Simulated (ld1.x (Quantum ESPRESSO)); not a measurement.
**Pseudopotential generation for Lu: ultrasoft, PBE**

Aim: build the potential from the settings below, then test how well it stands in for the atom: other configurations, scattering, ghost states and the plane-wave cutoff that it needs.

Program: ld1.x (Quantum ESPRESSO) 7.5. Reference atom: PBE, scalar-relativistic, spherical and spin-unpolarised. All values are calculated.

### 1 Settings

Typed settings, in words:

| Quantity | Value |
| --- | --- |
| element | lutetium (Lu, Z = 71) |
| type | ultrasoft |
| frozen core | [Kr] 4d10 |
| valence charge | 25 |
| reference configuration | 4f14 5s2 5p6 5d0 6s0 6p0 (charge +3) |
| partial waves | 5s (bound): rcut 1.50, rcutus 1.60 bohr; 6s (bound, empty): rcut 1.50, rcutus 1.60 bohr; 5p (bound): rcut 1.75, rcutus 2.15 bohr; 6p (bound, empty): rcut 1.75, rcutus 2.15 bohr; 5d (bound, empty): rcut 1.60, rcutus 2.15 bohr; 5d channel at -1.45 Ry: rcut 1.60, rcutus 2.15 bohr; 4f (bound): rcut 0.40, rcutus 0.55 bohr; 4f channel at -0.35 Ry: rcut 0.40, rcutus 0.55 bohr |
| local potential | all-electron potential smoothed inside 1.40 bohr (lloc = -1) |
| core correction | not asked for |
| augmentation charge | built from norm-conserving waves at rcut, not smoothed further |

### 2 Generating the potential

Lu.in

```
 &input
   title='Lu', zed=71., rel=1, dft='PBE', iswitch=3,
   config='[Xe] 4f14 5d0 6s0 6p0',
   nld=4, rlderiv=2.35, eminld=-8.0, emaxld=5.0, deld=0.04
 /
 &inputp
   pseudotype=3, tm=.true., lloc=-1, rcloc=1.40,
   nlcc=.false.,
   file_pseudopw='Lu.UPF', file_wfcaegen='ae.wfc', file_wfcncgen='nc.wfc', file_beta='beta', file_chi='chi', file_wfcusgen='us.wfc'
 /
8
5S  1  0   2.00   0.00  1.50  1.60  0.0
6S  2  0   0.00   0.00  1.50  1.60  0.0
5P  2  1   6.00   0.00  1.75  2.15  0.0
6P  3  1   0.00   0.00  1.75  2.15  0.0
5D  3  2   0.00   0.00  1.60  2.15  0.0
5D  3  2   0.00  -1.45  1.60  2.15  0.0
4F  4  3  14.00   0.00  0.40  0.55  0.0
4F  4  3   0.00  -0.35  0.40  0.55  0.0
 &test
   configts(1)='4f14 5s2 5p6 5d0 6s0 6p0'
 /
```

On the command line:

```bash
ld1.x < Lu.in > Lu.out
```

Output in Lu.out (without the banner and most projector matrices):

```text
     Program LD1 v.7.5
     --------------------------- All-electron run ----------------------------

     Lu
     scalar relativistic calculation

     atomic number is 71.00
     dft =PBE   lsd =0 sic =0 latt =0  beta=0.20 tr2=1.0E-14
     Exchange-correlation= PBE
                           (   1   4   3   4   0   0   0)
     mesh =1271 r(mesh) = 100.71756 a.u. xmin = -7.00 dx = 0.01250
     1 Ry =  13.60569312 eV, c = 137.03599908

     n l     nl                  e(Ry)          e(Ha)          e(eV)
     1 0     1S 1( 2.00)     -4650.5008     -2325.2504    -63273.2873
     2 0     2S 1( 2.00)      -793.2452      -396.6226    -10792.6512
     2 1     2P 1( 6.00)      -698.0163      -349.0081     -9496.9952
     3 0     3S 1( 2.00)      -181.2722       -90.6361     -2466.3336
     3 1     3P 1( 6.00)      -152.7003       -76.3502     -2077.5936
     4 0     4S 1( 2.00)       -37.6504       -18.8252      -512.2600
     4 1     4P 1( 6.00)       -28.2787       -14.1394      -384.7516
     3 2     3D 1(10.00)      -118.4258       -59.2129     -1611.2656
     5 0     5S 1( 2.00)        -6.4462        -3.2231       -87.7052
     5 1     5P 1( 6.00)        -4.2601        -2.1301       -57.9617
     4 2     4D 1(10.00)       -16.0605        -8.0303      -218.5149
     4 3     4F 1(14.00)        -2.6610        -1.3305       -36.2054
     5 2     5D 1( 0.00)        -1.8440        -0.9220       -25.0885
     6 0     6S 1( 0.00)        -1.8031        -0.9016       -24.5329
     6 1     6P 1( 0.00)        -1.3344        -0.6672       -18.1560

     final scf error:  2.4E-15 reached in  29 iterations

     Etot =  -29123.713530 Ry,  -14561.856765 Ha, -396248.308891 eV

     Ekin =   31827.964489 Ry,   15913.982245 Ha,  433041.517574 eV
     Encl =  -71641.048338 Ry,  -35820.524169 Ha, -974726.118692 eV
     Eh   =   11288.368344 Ry,    5644.184172 Ha,  153586.075545 eV
     Exc  =    -598.998026 Ry,    -299.499013 Ha,   -8149.783318 eV

     normalization and overlap integrals

     s(1S/1S) =  1.000000  <r> =   0.0193  <r2> =    0.0005  r(max) =   0.0121
     s(2S/2S) =  1.000000  <r> =   0.0818  <r2> =    0.0079  r(max) =   0.0689
     s(2P/2P) =  1.000000  <r> =   0.0729  <r2> =    0.0065  r(max) =   0.0564
     s(3S/3S) =  1.000000  <r> =   0.2126  <r2> =    0.0517  r(max) =   0.1969
     s(3P/3P) =  1.000000  <r> =   0.2123  <r2> =    0.0523  r(max) =   0.1920
     s(4S/4S) =  1.000000  <r> =   0.4780  <r2> =    0.2580  r(max) =   0.4437
     s(4P/4P) =  1.000000  <r> =   0.5079  <r2> =    0.2936  r(max) =   0.4664
     s(3D/3D) =  1.000000  <r> =   0.1925  <r2> =    0.0434  r(max) =   0.1572
     s(5S/5S) =  1.000000  <r> =   1.1656  <r2> =    1.5277  r(max) =   1.0380
     s(5P/5P) =  1.000000  <r> =   1.3699  <r2> =    2.1268  r(max) =   1.1910
     s(4D/4D) =  1.000000  <r> =   0.5477  <r2> =    0.3483  r(max) =   0.4782
     s(4F/4F) =  1.000000  <r> =   0.7164  <r2> =    0.6733  r(max) =   0.4664
     s(5D/5D) =  1.000000  <r> =   2.0368  <r2> =    4.8010  r(max) =   1.6484
     s(6S/6S) =  1.000000  <r> =   2.8549  <r2> =    9.0743  r(max) =   2.6178
     s(6P/6P) =  1.000000  <r> =   3.4243  <r2> =   13.0921  r(max) =   3.1576

     ------------------------ End of All-electron run ------------------------

     --------------------- Generating US pseudopotential ---------------------

      Generating local potential from pseudized AE potential:
      Matching radius rcloc =   1.4000

      Local pseudo, rcloc= 1.401 Estimated cut-off energy=    12.08 Ry

      Wfc   5S  rcut= 1.510  Using Troullier-Martins method
      Wfc-us  5S rcutus= 1.588  Estimated cut-off energy=    20.88 Ry

      Wfc   6S  rcut= 1.510  Using Troullier-Martins method
      Wfc-us  6S rcutus= 1.588  Estimated cut-off energy=    39.40 Ry

      Wfc   5P  rcut= 1.755  Using Troullier-Martins method
      Wfc-us  5P rcutus= 2.143  Estimated cut-off energy=    18.60 Ry

      Wfc   6P  rcut= 1.755  Using Troullier-Martins method
      Wfc-us  6P rcutus= 2.143  Estimated cut-off energy=    34.77 Ry

      Wfc   5D  rcut= 1.588  Using Troullier-Martins method
      Wfc-us  5D rcutus= 2.143  Estimated cut-off energy=    24.90 Ry

      Wfc   5D  rcut= 1.588  Using Troullier-Martins method
      Wfc-us  5D rcutus= 2.143  Estimated cut-off energy=    26.13 Ry

      Wfc   4F  rcut= 0.401  Using Troullier-Martins method
      Wfc-us  4F rcutus= 0.556  Estimated cut-off energy=   497.93 Ry

      Wfc   4F  rcut= 0.401  Using Troullier-Martins method
      Wfc-us  4F rcutus= 0.556  Estimated cut-off energy=   504.38 Ry

     ------------------- End of pseudopotential generation -------------------

     [... the all-electron block is printed once more ...]


     Computing logarithmic derivative in   2.35394

       Warning: n=3, l=1 expected 1 nodes, found 2
       Setting wfc to zero for this iteration
       (This warning will only be printed once per wavefunction)

       Zero norm: self consistency problem; state:  6 (l=  1, j=0.0)
     Computing logarithmic derivative in   2.35394
     Computing the partial wave expansion
     R is outside the sphere for l=    0 j= 0.00
     R is outside the sphere for l=    0 j= 0.00
     R is outside the sphere for l=    1 j= 0.00
     R is outside the sphere for l=    1 j= 0.00
     R is outside the sphere for l=    2 j= 0.00
     R is outside the sphere for l=    2 j= 0.00
     R is outside the sphere for l=    3 j= 0.00
     R is outside the sphere for l=    3 j= 0.00

     ---------------------- Testing the pseudopotential ----------------------

     Lu
     scalar relativistic calculation

     atomic number is 71.00   valence charge is 25.00
     dft =PBE   lsd =0 sic =0 latt =0  beta=0.20 tr2=1.0E-14
     mesh =1271 r(mesh) = 100.71756 xmin = -7.00 dx = 0.01250

     n l     nl             e AE (Ry)        e PS (Ry)    De AE-PS (Ry)
     4 3     4F   1(14.00)       -2.66105       -2.66105        0.00000
     1 0     5S   1( 2.00)       -6.44622       -6.44621       -0.00000
     2 1     5P   1( 6.00)       -4.26010       -4.26010       -0.00000
     3 2     5D   1( 0.00)       -1.84397       -1.84397        0.00000
     2 0     6S   1( 0.00)       -1.80314       -1.59157       -0.21157  !
     3 1     6P   1( 0.00)       -1.33444       -1.33444        0.00000

     eps = 1.2E-15  iter = 20

     Etot =  -29123.713530 Ry,  -14561.856765 Ha, -396248.308891 eV
     Etotps =  -543.406118 Ry,    -271.703059 Ha,   -7393.416886 eV

     Ekin =     624.089071 Ry,     312.044535 Ha,    8491.164377 eV
     Encl =   -1246.280825 Ry,    -623.140413 Ha,  -16956.514455 eV
     Ehrt =     481.822141 Ry,     240.911071 Ha,    6555.524194 eV
     Ecxc =     -46.015449 Ry,     -23.007725 Ha,    -626.072082 eV
     Epseu=    -357.021055 Ry,    -178.510528 Ha,   -4857.518919 eV

     ---------------------- End of pseudopotential test ----------------------
```

It took 4 s on 1 thread of Neoverse-V1, shared host. This counts the later configuration tests of the new file too.

All-electron and pseudo partial waves u(r) = r·R(r), from the program's wave files:

| r (bohr) | 6p AE | 6p PS |
| --- | --- | --- |
| 0.108 | 0.0751 | 0.0263 |
| 0.215 | 0.0584 | 0.1004 |
| 0.322 | -0.1523 | 0.2113 |
| 0.430 | -0.1904 | 0.3438 |
| 0.538 | -0.0817 | 0.4775 |
| 0.645 | 0.0693 | 0.5923 |
| 0.752 | 0.2018 | 0.6740 |
| 0.860 | 0.2924 | 0.7124 |
| 0.968 | 0.3363 | 0.7028 |
| 1.075 | 0.3391 | 0.6486 |
| 1.182 | 0.3095 | 0.5580 |
| 1.290 | 0.2556 | 0.4414 |
| 1.398 | 0.1852 | 0.3122 |
| 1.505 | 0.1055 | 0.1832 |
| 1.612 | 0.0210 | 0.0619 |
| 1.720 | -0.0652 | -0.0480 |
| 1.828 | -0.1492 | -0.1443 |
| 1.935 | -0.2283 | -0.2276 |
| 2.042 | -0.3016 | -0.3016 |
| 2.150 | -0.3688 | -0.3688 |
| 2.258 | -0.4287 | -0.4287 |
| 2.365 | -0.4805 | -0.4805 |
| 2.472 | -0.5246 | -0.5246 |
| 2.580 | -0.5616 | -0.5616 |
| 2.688 | -0.5911 | -0.5911 |
| 2.795 | -0.6133 | -0.6133 |

[end of part 1 of 2]
